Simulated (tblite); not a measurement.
# C2H2F2O (SMILES F[C@@H]1O[C@@H]1F): GFN2-xTB

Aim: the electronic atomisation energy of C2H2F2O at GFN2-xTB, from 5 runs. 

Program for the calculation: tblite 0.8.0.

18 further runs of the same task are left out: 18 set aside as unsound or not needed.

## 1. Starting point

C2H2F2O: 7 atoms, total charge 0, spin state singlet. As SMILES, `F[C@@H]1O[C@@H]1F`. The coordinates come from a GFN2-xTB relaxation.

Bond lengths: F1–C2 1.345 Å, C2–O3 1.379 Å, C2–C4 1.465 Å, O3–C4 1.380 Å, C4–F5 1.344 Å, C2–H6 1.086 Å, C4–H7 1.086 Å. Some angles: F1–C2–O3 116.6°, F1–C2–C4 119.0°, O3–C2–C4 58.0°, C2–O3–C4 64.1°, C2–C4–O3 57.9°, C2–C4–F5 119.1°, O3–C4–F5 116.7°, F1–C2–H6 111.3°, O3–C2–H6 118.5°, C4–C2–H6 123.6°.

## 2. Energy and forces at GFN2-xTB

File geom.xyz:

```xyz
7

F      0.848300     0.370010    -1.512630
C      0.570650    -0.282170    -0.370080
O     -0.657400    -0.904930    -0.297410
C     -0.504360     0.217310     0.490200
F     -1.184970     1.314000     0.117140
H      1.442470    -0.810940     0.003420
H     -0.514700     0.096710     1.569360
```

File calc.py:

```python
import json
import numpy as np
from tblite.interface import Calculator
from tblite.interface import symbols_to_numbers

symbols = list(map(str, np.loadtxt("geom.xyz", skiprows=2, usecols=0, dtype=str, ndmin=1)))
numbers = np.array(symbols_to_numbers(symbols))
positions = np.loadtxt("geom.xyz", skiprows=2, usecols=(1, 2, 3), ndmin=2) / 0.529177210903

calculator = Calculator("GFN2-xTB", numbers, positions, charge=0, uhf=0)
calculator.set("verbosity", 0)
calculator.set("accuracy", 0.1)
calculator.add("spin-polarization", 1.0)
wfn = calculator.singlepoint()

print(f"E(total): {wfn.get('energy') * 2625.4996:.8f} kJ/mol")
eps = np.atleast_2d(wfn.get("orbital-energies")) * 27.211386
occ = np.atleast_2d(wfn.get("orbital-occupations"))
filled = occ.sum(axis=0) if eps.shape[0] == 1 else occ[0]
homo = np.nonzero(filled > 0.5)[0].max()
print("  MO   occupation   energy/eV")
for i in range(max(0, homo - 4), min(eps.shape[1], homo + 5)):
    print(f"{i + 1:4d} {filled[i]:10.4f} {eps[0, i]:12.4f}")
mu = wfn.get("dipole") * 2.541746
print(f"dipole: {np.linalg.norm(mu):.4f} D, components " + " ".join(f"{c:.4f}" for c in mu))
q = wfn.get("charges")
g = wfn.get("gradient")
print("atom     charge      dE/dx        dE/dy        dE/dz   (Eh/bohr)")
for i, s in enumerate(symbols):
    print(f"{s:<2}{i + 1:<3} {q[i]:9.4f} {g[i, 0]:12.7f} {g[i, 1]:12.7f} {g[i, 2]:12.7f}")
print(f"gradient norm {np.linalg.norm(g):.6f} Eh/bohr")
out = {k: np.asarray(wfn.get(k)).tolist() for k in ("energy", "gradient", "charges", "dipole", "orbital-energies", "orbital-occupations")}
out.update(symbols=symbols, positions=(positions * 0.529177210903).tolist())
json.dump(out, open("results.json", "w"))
```

The run is started by

```console
$ python calc.py
```

Log:

```text
E(total): -49340.27649154 kJ/mol
  MO   occupation   energy/eV
  11     1.0000     -14.6638
  12     1.0000     -14.2982
  13     1.0000     -14.0374
  14     1.0000     -13.7230
  15     1.0000     -12.9324
  16     0.0000      -3.5319
  17     0.0000       0.4515
  18     0.0000       0.5693
  19     0.0000       1.5951
dipole: 3.5200 D, components 1.7809 -1.0638 2.8438
atom     charge      dE/dx        dE/dy        dE/dz   (Eh/bohr)
F 1     -0.1953    0.0000089    0.0001657   -0.0003427
C 2      0.2625   -0.0003730   -0.0002891    0.0003546
O 3     -0.2770    0.0003048    0.0000961   -0.0000339
C 4      0.2626   -0.0000152    0.0002034   -0.0003853
F 5     -0.1948    0.0000297   -0.0000977    0.0002121
H 6      0.0711    0.0000635   -0.0000771    0.0001147
H 7      0.0710   -0.0000187   -0.0000013    0.0000805
gradient norm 0.000934 Eh/bohr
```

Run time: 0.21 s. Hardware: 1 thread of Intel Xeon at 2.70GHz, shared host.

## 3. The C atom: a single-point energy at GFN2-xTB

File calc.py:

```python
import json
import numpy as np
from tblite.interface import Calculator

symbols = ["C"]
numbers = np.array([6])
positions = np.array([
    [0.000000, 0.000000, 0.000000],
]) / 0.5291772  # angstrom to bohr

tb = Calculator("GFN2-xTB", numbers, positions, charge=0, uhf=2)
tb.set("verbosity", 0)
tb.set("accuracy", 0.1)
tb.add("spin-polarization", 1.0)
result = tb.singlepoint()

print(f"total energy: {result.get('energy') * 2625.4996:.8f} kJ/mol")
eps = np.atleast_2d(result.get("orbital-energies")) * 27.211386
occ = np.atleast_2d(result.get("orbital-occupations"))
filled = occ.sum(axis=0) if eps.shape[0] == 1 else occ[0]
homo = np.nonzero(filled > 0.5)[0].max()
print("  MO   occupation   energy/eV")
for i in range(max(0, homo - 4), min(eps.shape[1], homo + 5)):
    print(f"{i + 1:4d} {filled[i]:10.4f} {eps[0, i]:12.4f}")
mu = result.get("dipole") * 2.541746
print(f"|mu|: {np.linalg.norm(mu):.4f} D, components " + " ".join(f"{c:.4f}" for c in mu))
q = result.get("charges")
print("Charges:", " ".join(f"{s}{i + 1}={c:+.4f}" for i, (s, c) in enumerate(zip(symbols, q))))
out = {k: np.asarray(result.get(k)).tolist() for k in ("energy", "gradient", "charges", "dipole", "orbital-energies", "orbital-occupations")}
out.update(symbols=symbols, positions=(positions * 0.529177210903).tolist())
json.dump(out, open("results.json", "w"))
```

Run the same way, it converges to -1.83865 Eh (log not shown).

## 4. The F atom: the energy at GFN2-xTB

File input.xyz:

```xyz
1

F      0.000000     0.000000     0.000000
```

File script.py:

```python
"""GFN2-xTB single point with ASE"""
import json
import numpy as np
from ase.io import read
from tblite.ase import TBLite
from ase.units import Debye

molecule = read("input.xyz")
start = molecule.get_positions()

molecule.calc = TBLite(
    method="GFN2-xTB",
    multiplicity=2,
    accuracy=0.1,
    spin_polarization=1.0,
)
print(f"Potential energy: {molecule.get_potential_energy():.6f} eV")
print(f"Dipole: {np.linalg.norm(molecule.get_dipole_moment()) / Debye:.4f} D")
print("Charges:", np.round(molecule.get_charges(), 4))
json.dump(dict(energy=molecule.get_potential_energy(), forces=molecule.get_forces().tolist(), dipole=molecule.get_dipole_moment().tolist(), charges=molecule.get_charges().tolist(),
               symbols=molecule.get_chemical_symbols(), start=start.tolist(), final=molecule.positions.tolist()), open("results.json", "w"))
```

Run the same way, it converges to -4.63430 Eh (log not shown).

## 5. The H atom: the energy at GFN2-xTB

File xtb_job.py:

```python
import json
import numpy as np
from ase import Atoms
from ase.units import Bohr
from tblite.ase import TBLite
from ase.units import kJ, mol as mol_
from ase.units import Debye

system = Atoms(["H"], positions=Bohr * np.array([
    [0.000000, 0.000000, 0.000000],
]))
start = system.get_positions()

system.calc = TBLite(
    method="GFN2-xTB",
    multiplicity=2,
    accuracy=0.1,
    spin_polarization=1.0,
)
print(f"E: {system.get_potential_energy() / (kJ / mol_):.6f} kJ/mol")
print(f"Dipole: {np.linalg.norm(system.get_dipole_moment()) / Debye:.4f} D")
for a, q in zip(system, system.get_charges()):
    print(f"{a.symbol}{a.index + 1} {q:+.4f}")
json.dump(dict(energy=system.get_potential_energy(), forces=system.get_forces().tolist(), dipole=system.get_dipole_moment().tolist(), charges=system.get_charges().tolist(),
               symbols=system.get_chemical_symbols(), start=start.tolist(), final=system.positions.tolist()), open("results.json", "w"))
```

Run the same way, it converges to -0.42930 Eh (log not shown).

## 6. The O atom: the energy at GFN2-xTB

File calc.py:

```python
import json
import numpy as np
from tblite.interface import Calculator

symbols = ["O"]
numbers = np.array([8])
positions = np.array([  # bohr
    [0.000000, 0.000000, 0.000000],
])

xtb = Calculator("GFN2-xTB", numbers, positions, charge=0, uhf=2)
xtb.set("accuracy", 0.1)
xtb.add("spin-polarization", 1.0)
sp = xtb.singlepoint()

print(f"total energy: {sp.get('energy') * 627.5095:.8f} kcal/mol")
eps = np.atleast_2d(sp.get("orbital-energies")) * 27.211386
occ = np.atleast_2d(sp.get("orbital-occupations"))
filled = occ.sum(axis=0) if eps.shape[0] == 1 else occ[0]
homo = np.nonzero(filled > 0.5)[0].max()
print(f"HOMO {eps[0, homo]:.4f} eV")
if homo + 1 < eps.shape[1]:
    print(f"LUMO {eps[0, homo + 1]:.4f} eV, gap {eps[0, homo + 1] - eps[0, homo]:.4f} eV")
mu = sp.get("dipole") * 2.541746
print(f"|mu|: {np.linalg.norm(mu):.4f} D, components " + " ".join(f"{c:.4f}" for c in mu))
q = sp.get("charges")
print("Charges:", " ".join(f"{s}{i + 1}={c:+.4f}" for i, (s, c) in enumerate(zip(symbols, q))))
out = {k: np.asarray(sp.get(k)).tolist() for k in ("energy", "gradient", "charges", "dipole", "orbital-energies", "orbital-occupations")}
out.update(symbols=symbols, positions=(positions * 0.529177210903).tolist())
json.dump(out, open("results.json", "w"))
```

Run the same way, it converges to -3.82331 Eh (log not shown).

## 7. What came out

At GFN2-xTB:

| quantity | value |
| --- | --- |
| molecule: total energy | -18.79272 Eh |
| molecule: dipole moment | 3.52 D |
| molecule: HOMO energy | -12.93 eV |
| molecule: LUMO energy | -3.53 eV |
| molecule: HOMO–LUMO gap | 9.40 eV |
| molecule: largest force on an atom | 0.030 eV/Å |
| C atom: total energy | -1.83865 Eh |
| C atom: dipole moment | 0.00 D |
| C atom: HOMO energy (as the program lists it) | -14.11 eV |
| C atom: largest force on an atom | 0.000 eV/Å |
| F atom: total energy | -4.63430 Eh |
| F atom: dipole moment | 0.00 D |
| F atom: largest force on an atom | 0.000 eV/Å |
| H atom: total energy | -0.42930 Eh |
| H atom: dipole moment | 0.00 D |
| H atom: largest force on an atom | 0.000 eV/Å |
| O atom: total energy | -3.82331 Eh |
| O atom: dipole moment | 0.00 D |
| O atom: HOMO energy (as the program lists it) | -17.02 eV |
| O atom: largest force on an atom | 0.000 eV/Å |
| electronic atomisation energy | 31.699 eV |

In words: Taking the molecule apart into free atoms costs 31.70 eV (731 kcal/mol), before zero-point energy and without spin-orbit coupling. Tight-binding and semi-empirical models aren't fitted to free atoms, so this value can be far from the true one. Mulliken charges (molecule) run from -0.28 on O3 to +0.26 on C4.
